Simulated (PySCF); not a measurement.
**From one method to the next for CoHO**

What do other methods print for CoHO?

Method: method and basis as typed in the scripts; program: PySCF 2.14.0.

3 further runs of the same task are left out: 3 that didn't finish.

### 1 Starting geometry

CoHO: 3 atoms, charge 0, spin multiplicity 1.

Bond lengths: Co1–O2 1.552 Å, Co1–H3 1.454 Å. Angles: O2–Co1–H3 102.7°.

Geometry (Å):

```xyz
3
charge 0, multiplicity 1
Co    0.2390    0.0000   -0.2175
O    -0.9677    0.0000    0.7590
H     1.3794    0.0000    0.6852
```

### 2 The run that the others are compared with

Contents of input.py:

```python
from pyscf import gto, scf, cc

mol = gto.M(
    atom='Co 0.239 0 -0.2175; O -0.9677 0 0.759; H 1.3794 0 0.6852',
    basis='6-31g*',
    charge=0,
    spin=0,
    verbose=4,
)
mf = scf.RHF(mol)
mf = mf.density_fit(auxbasis='def2-universal-jkfit')
mf = mf.newton()
mf.kernel()
mycc = cc.CCSD(mf, frozen=6)
mycc.kernel()
mf.dip_moment()
print('orbital energies (hartree):', mf.mo_energy[..., max(0, mol.nelec[1]-3):mol.nelec[0]+3].round(4))
```

Command:

```bash
$ OMP_NUM_THREADS=1 python input.py
```

The program printed:

```text
PySCF version 2.14.0

[INPUT] verbose = 4
[INPUT] num. atoms = 3
[INPUT] num. electrons = 36
[INPUT] charge = 0
[INPUT] spin (= nelec alpha-beta = 2S) = 0
[INPUT] symmetry False subgroup None
[INPUT] Mole.unit = angstrom
[INPUT] Symbol           X                Y                Z      unit          X                Y                Z       unit  Magmom
[INPUT]  1 Co     0.239000000000   0.000000000000  -0.217500000000 AA    0.451644543771   0.000000000000  -0.411015432093 Bohr   0.0
[INPUT]  2 O     -0.967700000000   0.000000000000   0.759000000000 AA   -1.828687970742   0.000000000000   1.434302128545 Bohr   0.0
[INPUT]  3 H      1.379400000000   0.000000000000   0.685200000000 AA    2.606688216225   0.000000000000   1.294840340552 Bohr   0.0

nuclear repulsion = 85.2598930341761
number of shells = 20
number of NR pGTOs = 128
number of NR cGTOs = 50
basis = 6-31g*
ecp = {}

******** <class 'pyscf.soscf.newton_ah.SecondOrderDFRHF'> ********
method = SecondOrderDFRHF
initial guess = minao
damping factor = 0
level_shift factor = 0
DIIS = <class 'pyscf.scf.diis.CDIIS'>
diis_start_cycle = 1
diis_space = 8
diis_damp = 0
SCF conv_tol = 1e-09
SCF conv_tol_grad = None
SCF max_cycles = 50
direct_scf = False
******** <class 'pyscf.df.df_jk.DFRHF'> Newton solver flags ********
SCF tol = 1e-09
conv_tol_grad = None
max. SCF cycles = 50
direct_scf = False
max_cycle_inner = 12
max_stepsize = 0.05
ah_start_tol = 1e+09
ah_level_shift = 0
ah_conv_tol = 1e-12
ah_lindep = 1e-14
ah_start_cycle = 1
ah_max_cycle = 40
ah_grad_trust_region = 2.5
kf_interval = 4
kf_trust_region = 5
canonicalization = True
Set conv_tol_grad to 3.16228e-05
Initial guess from minao.
******** <class 'pyscf.df.df.DF'> ********
auxbasis = def2-universal-jkfit
  HOMO = 0.0983433083114762  LUMO = 0.111902604383136  gap/eV = 0.36897
Initial guess E= -1441.04108335807  |g|= 5.96932
macro= 0  E= -1451.26114832279  delta_E= -10.2201  |g|= 4.75543  3 KF 15 JK
macro= 1  E= -1453.55950905645  delta_E= -2.29836  |g|= 3.47719  2 KF 14 JK
macro= 2  E= -1455.06429998797  delta_E= -1.50479  |g|= 1.66159  3 KF 15 JK
macro= 3  E= -1455.9644145919  delta_E= -0.900115  |g|= 0.840655  2 KF 14 JK
macro= 4  E= -1456.23113086943  delta_E= -0.266716  |g|= 0.372282  3 KF 16 JK
macro= 5  E= -1456.34257305714  delta_E= -0.111442  |g|= 0.0634077  4 KF 21 JK
macro= 6  E= -1456.3436098353  delta_E= -0.00103678  |g|= 8.17541e-05  5 KF 27 JK
macro= 7  E= -1456.34360983537  delta_E= -6.41194e-11  |g|= 1.24749e-05  1 KF 3 JK
Canonicalize SCF orbitals
macro X = 8  E=-1456.34360983537  |g|= 1.24749e-05  total 24 KF 134 JK
converged SCF energy = -1456.34360983537

******** <class 'pyscf.cc.dfccsd.RCCSD'> ********
CC2 = 0
CCSD nocc = 12, nmo = 44
frozen orbitals 6
max_cycle = 50
direct = 0
conv_tol = 1e-07
conv_tol_normt = 1e-05
diis_space = 6
diis_start_cycle = 0
diis_start_energy_diff = 1e+09
Init t2, MP2 energy = -1456.94965468281  E_corr(MP2) -0.606044847445954
Init E_corr(RCCSD) = -0.606044847485359
cycle = 1  E_corr(RCCSD) = -0.473167390029584  dE = 0.132877457  norm(t1,t2) = 0.273271
cycle = 2  E_corr(RCCSD) = -0.614183376152164  dE = -0.141015986  norm(t1,t2) = 0.244757
cycle = 3  E_corr(RCCSD) = -0.567495790077386  dE = 0.0466875861  norm(t1,t2) = 0.297525
cycle = 4  E_corr(RCCSD) = -0.564887242331334  dE = 0.00260854775  norm(t1,t2) = 0.0569239
cycle = 5  E_corr(RCCSD) = -0.574078068501994  dE = -0.00919082617  norm(t1,t2) = 0.0241704
cycle = 6  E_corr(RCCSD) = -0.578247159557911  dE = -0.00416909106  norm(t1,t2) = 0.0164113
cycle = 7  E_corr(RCCSD) = -0.578653574917105  dE = -0.000406415359  norm(t1,t2) = 0.00949516
cycle = 8  E_corr(RCCSD) = -0.577937448953587  dE = 0.000716125964  norm(t1,t2) = 0.00977814
cycle = 9  E_corr(RCCSD) = -0.578183562567899  dE = -0.000246113614  norm(t1,t2) = 0.00309772
cycle = 10  E_corr(RCCSD) = -0.57826186167633  dE = -7.82991084e-05  norm(t1,t2) = 0.00251997
cycle = 11  E_corr(RCCSD) = -0.5782394596542  dE = 2.24020221e-05  norm(t1,t2) = 0.00197402
cycle = 12  E_corr(RCCSD) = -0.578172191103053  dE = 6.72685511e-05  norm(t1,t2) = 0.00142836
cycle = 13  E_corr(RCCSD) = -0.578143968572045  dE = 2.8222531e-05  norm(t1,t2) = 0.00106029
cycle = 14  E_corr(RCCSD) = -0.578105910723899  dE = 3.80578481e-05  norm(t1,t2) = 0.000928291
cycle = 15  E_corr(RCCSD) = -0.578149190178714  dE = -4.32794548e-05  norm(t1,t2) = 0.00083802
cycle = 16  E_corr(RCCSD) = -0.578159069072506  dE = -9.87889379e-06  norm(t1,t2) = 0.000736012
cycle = 17  E_corr(RCCSD) = -0.578183641942886  dE = -2.45728704e-05  norm(t1,t2) = 0.000606353
cycle = 18  E_corr(RCCSD) = -0.578201682262725  dE = -1.80403198e-05  norm(t1,t2) = 0.000521142
cycle = 19  E_corr(RCCSD) = -0.578199365118986  dE = 2.31714374e-06  norm(t1,t2) = 0.000444023
cycle = 20  E_corr(RCCSD) = -0.578191890093221  dE = 7.47502577e-06  norm(t1,t2) = 0.000317681
cycle = 21  E_corr(RCCSD) = -0.578192565663424  dE = -6.75570203e-07  norm(t1,t2) = 0.000229803
cycle = 22  E_corr(RCCSD) = -0.57816847594491  dE = 2.40897185e-05  norm(t1,t2) = 0.000183043
cycle = 23  E_corr(RCCSD) = -0.578172673394908  dE = -4.19745e-06  norm(t1,t2) = 0.000139011
cycle = 24  E_corr(RCCSD) = -0.578161389425431  dE = 1.12839695e-05  norm(t1,t2) = 8.50776e-05
cycle = 25  E_corr(RCCSD) = -0.578164152580072  dE = -2.76315464e-06  norm(t1,t2) = 5.09214e-05
cycle = 26  E_corr(RCCSD) = -0.578164131457671  dE = 2.11224011e-08  norm(t1,t2) = 3.14616e-05
cycle = 27  E_corr(RCCSD) = -0.578164001608269  dE = 1.29849403e-07  norm(t1,t2) = 2.13194e-05
cycle = 28  E_corr(RCCSD) = -0.578163760198579  dE = 2.41409689e-07  norm(t1,t2) = 1.66332e-05
cycle = 29  E_corr(RCCSD) = -0.578164926391817  dE = -1.16619324e-06  norm(t1,t2) = 1.18521e-05
cycle = 30  E_corr(RCCSD) = -0.578164451210628  dE = 4.75181189e-07  norm(t1,t2) = 8.05663e-06
cycle = 31  E_corr(RCCSD) = -0.578164844577622  dE = -3.93366994e-07  norm(t1,t2) = 5.57723e-06
cycle = 32  E_corr(RCCSD) = -0.578164308283239  dE = 5.36294383e-07  norm(t1,t2) = 4.13161e-06
cycle = 33  E_corr(RCCSD) = -0.578164489978785  dE = -1.81695546e-07  norm(t1,t2) = 3.17709e-06
cycle = 34  E_corr(RCCSD) = -0.578164342045047  dE = 1.47933738e-07  norm(t1,t2) = 1.98107e-06
cycle = 35  E_corr(RCCSD) = -0.578164264758247  dE = 7.72868002e-08  norm(t1,t2) = 1.39089e-06
RCCSD converged
E(RCCSD) = -1456.921774100126  E_corr = -0.5781642647582467
Dipole moment(X, Y, Z, Debye):  2.94496, -0.00000, -5.30232
orbital energies (hartree): [-4.425e-01 -4.308e-01 -4.071e-01  4.000e-04  6.040e-02  7.500e-02]
```

Wall time 17 s (1 thread of Arm Neoverse N1, shared host); peak memory 0.14 GiB.

Base result: E(SCF) = -1456.343610 Eh, 8 macro-iterations, E(CCSD) − E(SCF) = -0.57816 Eh, μ = 6.07 D (of the SCF density).

### 3 MP2

Variant 1 changes step after the SCF: ccsd → mp2.

Changes to input.py since step 2:

```diff
@@ -1,2 +1,2 @@
-from pyscf import gto, scf, cc
+from pyscf import gto, scf, mp
 
@@ -13,4 +13,3 @@
 mf.kernel()
-mycc = cc.CCSD(mf, frozen=6)
-mycc.kernel()
+mp.MP2(mf, frozen=6).kernel()
 mf.dip_moment()
```

Command:

```bash
$ OMP_NUM_THREADS=1 python input.py
```

The program printed:

```text
PySCF version 2.14.0

[INPUT] verbose = 4
[INPUT] num. atoms = 3
[INPUT] num. electrons = 36
[INPUT] charge = 0
[INPUT] spin (= nelec alpha-beta = 2S) = 0
[INPUT] symmetry False subgroup None
[INPUT] Mole.unit = angstrom
[INPUT] Symbol           X                Y                Z      unit          X                Y                Z       unit  Magmom
[INPUT]  1 Co     0.239000000000   0.000000000000  -0.217500000000 AA    0.451644543771   0.000000000000  -0.411015432093 Bohr   0.0
[INPUT]  2 O     -0.967700000000   0.000000000000   0.759000000000 AA   -1.828687970742   0.000000000000   1.434302128545 Bohr   0.0
[INPUT]  3 H      1.379400000000   0.000000000000   0.685200000000 AA    2.606688216225   0.000000000000   1.294840340552 Bohr   0.0

nuclear repulsion = 85.2598930341761
number of shells = 20
number of NR pGTOs = 128
number of NR cGTOs = 50
basis = 6-31g*
ecp = {}

******** <class 'pyscf.soscf.newton_ah.SecondOrderDFRHF'> ********
method = SecondOrderDFRHF
initial guess = minao
damping factor = 0
level_shift factor = 0
DIIS = <class 'pyscf.scf.diis.CDIIS'>
diis_start_cycle = 1
diis_space = 8
diis_damp = 0
SCF conv_tol = 1e-09
SCF conv_tol_grad = None
SCF max_cycles = 50
direct_scf = False
******** <class 'pyscf.df.df_jk.DFRHF'> Newton solver flags ********
SCF tol = 1e-09
conv_tol_grad = None
max. SCF cycles = 50
direct_scf = False
max_cycle_inner = 12
max_stepsize = 0.05
ah_start_tol = 1e+09
ah_level_shift = 0
ah_conv_tol = 1e-12
ah_lindep = 1e-14
ah_start_cycle = 1
ah_max_cycle = 40
ah_grad_trust_region = 2.5
kf_interval = 4
kf_trust_region = 5
canonicalization = True
Set conv_tol_grad to 3.16228e-05
Initial guess from minao.
******** <class 'pyscf.df.df.DF'> ********
auxbasis = def2-universal-jkfit
  HOMO = 0.0983433083114762  LUMO = 0.111902604383136  gap/eV = 0.36897
Initial guess E= -1441.04108335807  |g|= 5.96932
macro= 0  E= -1451.26114832279  delta_E= -10.2201  |g|= 4.75543  3 KF 15 JK
macro= 1  E= -1453.55950905645  delta_E= -2.29836  |g|= 3.47719  2 KF 14 JK
macro= 2  E= -1455.06429998797  delta_E= -1.50479  |g|= 1.66159  3 KF 15 JK
macro= 3  E= -1455.9644145919  delta_E= -0.900115  |g|= 0.840655  2 KF 14 JK
macro= 4  E= -1456.23113086943  delta_E= -0.266716  |g|= 0.372282  3 KF 16 JK
macro= 5  E= -1456.34257305714  delta_E= -0.111442  |g|= 0.0634077  4 KF 21 JK
macro= 6  E= -1456.3436098353  delta_E= -0.00103678  |g|= 8.17541e-05  5 KF 27 JK
macro= 7  E= -1456.34360983537  delta_E= -6.41194e-11  |g|= 1.24749e-05  1 KF 3 JK
Canonicalize SCF orbitals
macro X = 8  E=-1456.34360983537  |g|= 1.24749e-05  total 24 KF 134 JK
converged SCF energy = -1456.34360983537

******** <class 'pyscf.mp.dfmp2.DFRMP2'> ********
nocc = 12, nmo = 44
frozen orbitals 6
E(DFRMP2) = -1456.94965468281  E_corr = -0.606044847445954
E(SCS-DFRMP2) = -1456.90552500476  E_corr = -0.561915169388303
E_corr(same-spin) = -0.190775362554048
E_corr(oppo-spin) = -0.415269484891906
Dipole moment(X, Y, Z, Debye):  2.94496, -0.00000, -5.30232
orbital energies (hartree): [-4.425e-01 -4.308e-01 -4.071e-01  4.000e-04  6.040e-02  7.500e-02]
```

It took 4.6 s on 1 thread of Arm Neoverse N1, shared host.

Result: E(SCF) = -1456.343610 Eh (no change), 8 macro-iterations, E(MP2) − E(SCF) = -0.60604 Eh, μ = 6.07 D (of the SCF density).

### 4 Frozen orbitals 7

Variant 2 changes frozen orbitals: 6 → 7.

Changes to input.py since step 2:

```diff
@@ -13,3 +13,3 @@
 mf.kernel()
-mycc = cc.CCSD(mf, frozen=6)
+mycc = cc.CCSD(mf, frozen=7)
 mycc.kernel()
```

Command:

```bash
$ OMP_NUM_THREADS=1 python input.py
```

The program printed:

```text
PySCF version 2.14.0

[INPUT] verbose = 4
[INPUT] num. atoms = 3
[INPUT] num. electrons = 36
[INPUT] charge = 0
[INPUT] spin (= nelec alpha-beta = 2S) = 0
[INPUT] symmetry False subgroup None
[INPUT] Mole.unit = angstrom
[INPUT] Symbol           X                Y                Z      unit          X                Y                Z       unit  Magmom
[INPUT]  1 Co     0.239000000000   0.000000000000  -0.217500000000 AA    0.451644543771   0.000000000000  -0.411015432093 Bohr   0.0
[INPUT]  2 O     -0.967700000000   0.000000000000   0.759000000000 AA   -1.828687970742   0.000000000000   1.434302128545 Bohr   0.0
[INPUT]  3 H      1.379400000000   0.000000000000   0.685200000000 AA    2.606688216225   0.000000000000   1.294840340552 Bohr   0.0

nuclear repulsion = 85.2598930341761
number of shells = 20
number of NR pGTOs = 128
number of NR cGTOs = 50
basis = 6-31g*
ecp = {}

******** <class 'pyscf.soscf.newton_ah.SecondOrderDFRHF'> ********
method = SecondOrderDFRHF
initial guess = minao
damping factor = 0
level_shift factor = 0
DIIS = <class 'pyscf.scf.diis.CDIIS'>
diis_start_cycle = 1
diis_space = 8
diis_damp = 0
SCF conv_tol = 1e-09
SCF conv_tol_grad = None
SCF max_cycles = 50
direct_scf = False
******** <class 'pyscf.df.df_jk.DFRHF'> Newton solver flags ********
SCF tol = 1e-09
conv_tol_grad = None
max. SCF cycles = 50
direct_scf = False
max_cycle_inner = 12
max_stepsize = 0.05
ah_start_tol = 1e+09
ah_level_shift = 0
ah_conv_tol = 1e-12
ah_lindep = 1e-14
ah_start_cycle = 1
ah_max_cycle = 40
ah_grad_trust_region = 2.5
kf_interval = 4
kf_trust_region = 5
canonicalization = True
Set conv_tol_grad to 3.16228e-05
Initial guess from minao.
******** <class 'pyscf.df.df.DF'> ********
auxbasis = def2-universal-jkfit
  HOMO = 0.0983433083114762  LUMO = 0.111902604383136  gap/eV = 0.36897
Initial guess E= -1441.04108335807  |g|= 5.96932
macro= 0  E= -1451.26114832279  delta_E= -10.2201  |g|= 4.75543  3 KF 15 JK
macro= 1  E= -1453.55950905645  delta_E= -2.29836  |g|= 3.47719  2 KF 14 JK
macro= 2  E= -1455.06429998797  delta_E= -1.50479  |g|= 1.66159  3 KF 15 JK
macro= 3  E= -1455.9644145919  delta_E= -0.900115  |g|= 0.840655  2 KF 14 JK
macro= 4  E= -1456.23113086943  delta_E= -0.266716  |g|= 0.372282  3 KF 16 JK
macro= 5  E= -1456.34257305714  delta_E= -0.111442  |g|= 0.0634077  4 KF 21 JK
macro= 6  E= -1456.3436098353  delta_E= -0.00103678  |g|= 8.17541e-05  5 KF 27 JK
macro= 7  E= -1456.34360983537  delta_E= -6.41194e-11  |g|= 1.24749e-05  1 KF 3 JK
Canonicalize SCF orbitals
macro X = 8  E=-1456.34360983537  |g|= 1.24749e-05  total 24 KF 134 JK
converged SCF energy = -1456.34360983537

******** <class 'pyscf.cc.dfccsd.RCCSD'> ********
CC2 = 0
CCSD nocc = 11, nmo = 43
frozen orbitals 7
max_cycle = 50
direct = 0
conv_tol = 1e-07
conv_tol_normt = 1e-05
diis_space = 6
diis_start_cycle = 0
diis_start_energy_diff = 1e+09
Init t2, MP2 energy = -1456.93778045005  E_corr(MP2) -0.594170614683141
Init E_corr(RCCSD) = -0.594170614722356
cycle = 1  E_corr(RCCSD) = -0.462763659617781  dE = 0.131406955  norm(t1,t2) = 0.27339
cycle = 2  E_corr(RCCSD) = -0.603018791496952  dE = -0.140255132  norm(t1,t2) = 0.244142
cycle = 3  E_corr(RCCSD) = -0.556489625293275  dE = 0.0465291662  norm(t1,t2) = 0.296251
cycle = 4  E_corr(RCCSD) = -0.554209494700657  dE = 0.00228013059  norm(t1,t2) = 0.056764
cycle = 5  E_corr(RCCSD) = -0.56337224476971  dE = -0.00916275007  norm(t1,t2) = 0.0244746
cycle = 6  E_corr(RCCSD) = -0.567513993626465  dE = -0.00414174886  norm(t1,t2) = 0.0162522
cycle = 7  E_corr(RCCSD) = -0.567905830918471  dE = -0.000391837292  norm(t1,t2) = 0.00959049
cycle = 8  E_corr(RCCSD) = -0.567213071626777  dE = 0.000692759292  norm(t1,t2) = 0.00971669
cycle = 9  E_corr(RCCSD) = -0.567458097162937  dE = -0.000245025536  norm(t1,t2) = 0.00298607
cycle = 10  E_corr(RCCSD) = -0.56754073275318  dE = -8.26355902e-05  norm(t1,t2) = 0.00240651
cycle = 11  E_corr(RCCSD) = -0.567517929043096  dE = 2.28037101e-05  norm(t1,t2) = 0.0018232
cycle = 12  E_corr(RCCSD) = -0.567456335023575  dE = 6.15940195e-05  norm(t1,t2) = 0.00125364
cycle = 13  E_corr(RCCSD) = -0.567431098264572  dE = 2.5236759e-05  norm(t1,t2) = 0.000860769
cycle = 14  E_corr(RCCSD) = -0.567401075577647  dE = 3.00226869e-05  norm(t1,t2) = 0.000739026
cycle = 15  E_corr(RCCSD) = -0.567438058802105  dE = -3.69832245e-05  norm(t1,t2) = 0.000650014
cycle = 16  E_corr(RCCSD) = -0.567446507548588  dE = -8.44874648e-06  norm(t1,t2) = 0.000568761
cycle = 17  E_corr(RCCSD) = -0.567467192970895  dE = -2.06854223e-05  norm(t1,t2) = 0.000473412
cycle = 18  E_corr(RCCSD) = -0.567483417127046  dE = -1.62241562e-05  norm(t1,t2) = 0.000417974
cycle = 19  E_corr(RCCSD) = -0.567482711174612  dE = 7.05952434e-07  norm(t1,t2) = 0.00036191
cycle = 20  E_corr(RCCSD) = -0.567477932221853  dE = 4.77895276e-06  norm(t1,t2) = 0.000270836
cycle = 21  E_corr(RCCSD) = -0.567476354535189  dE = 1.57768666e-06  norm(t1,t2) = 0.000194811
cycle = 22  E_corr(RCCSD) = -0.567456075121559  dE = 2.02794136e-05  norm(t1,t2) = 0.000155678
cycle = 23  E_corr(RCCSD) = -0.567457840515012  dE = -1.76539345e-06  norm(t1,t2) = 0.000117193
cycle = 24  E_corr(RCCSD) = -0.567447532081155  dE = 1.03084339e-05  norm(t1,t2) = 7.12883e-05
cycle = 25  E_corr(RCCSD) = -0.567449771085083  dE = -2.23900393e-06  norm(t1,t2) = 4.39855e-05
cycle = 26  E_corr(RCCSD) = -0.567449508729722  dE = 2.62355361e-07  norm(t1,t2) = 2.84573e-05
cycle = 27  E_corr(RCCSD) = -0.567449021670381  dE = 4.87059341e-07  norm(t1,t2) = 1.97526e-05
cycle = 28  E_corr(RCCSD) = -0.56744855199299  dE = 4.6967739e-07  norm(t1,t2) = 1.55832e-05
cycle = 29  E_corr(RCCSD) = -0.567449441629227  dE = -8.89636236e-07  norm(t1,t2) = 1.15754e-05
cycle = 30  E_corr(RCCSD) = -0.567448882185902  dE = 5.59443325e-07  norm(t1,t2) = 8.25128e-06
cycle = 31  E_corr(RCCSD) = -0.567449143500065  dE = -2.61314163e-07  norm(t1,t2) = 5.98913e-06
cycle = 32  E_corr(RCCSD) = -0.5674484872578  dE = 6.56242265e-07  norm(t1,t2) = 4.50076e-06
cycle = 33  E_corr(RCCSD) = -0.567448627403099  dE = -1.40145299e-07  norm(t1,t2) = 3.42518e-06
cycle = 34  E_corr(RCCSD) = -0.567448476188218  dE = 1.51214881e-07  norm(t1,t2) = 2.32812e-06
cycle = 35  E_corr(RCCSD) = -0.567448410203647  dE = 6.5984571e-08  norm(t1,t2) = 1.69217e-06
RCCSD converged
E(RCCSD) = -1456.911058245572  E_corr = -0.5674484102036471
Dipole moment(X, Y, Z, Debye):  2.94496, -0.00000, -5.30232
orbital energies (hartree): [-4.425e-01 -4.308e-01 -4.071e-01  4.000e-04  6.040e-02  7.500e-02]
```

Run time: 15 s. Hardware: 1 thread of Arm Neoverse N1, shared host.

Result: E(SCF) = -1456.343610 Eh (no change), 8 macro-iterations, E(CCSD) − E(SCF) = -0.56745 Eh, μ = 6.07 D (of the SCF density).

[end of part 1 of 2]
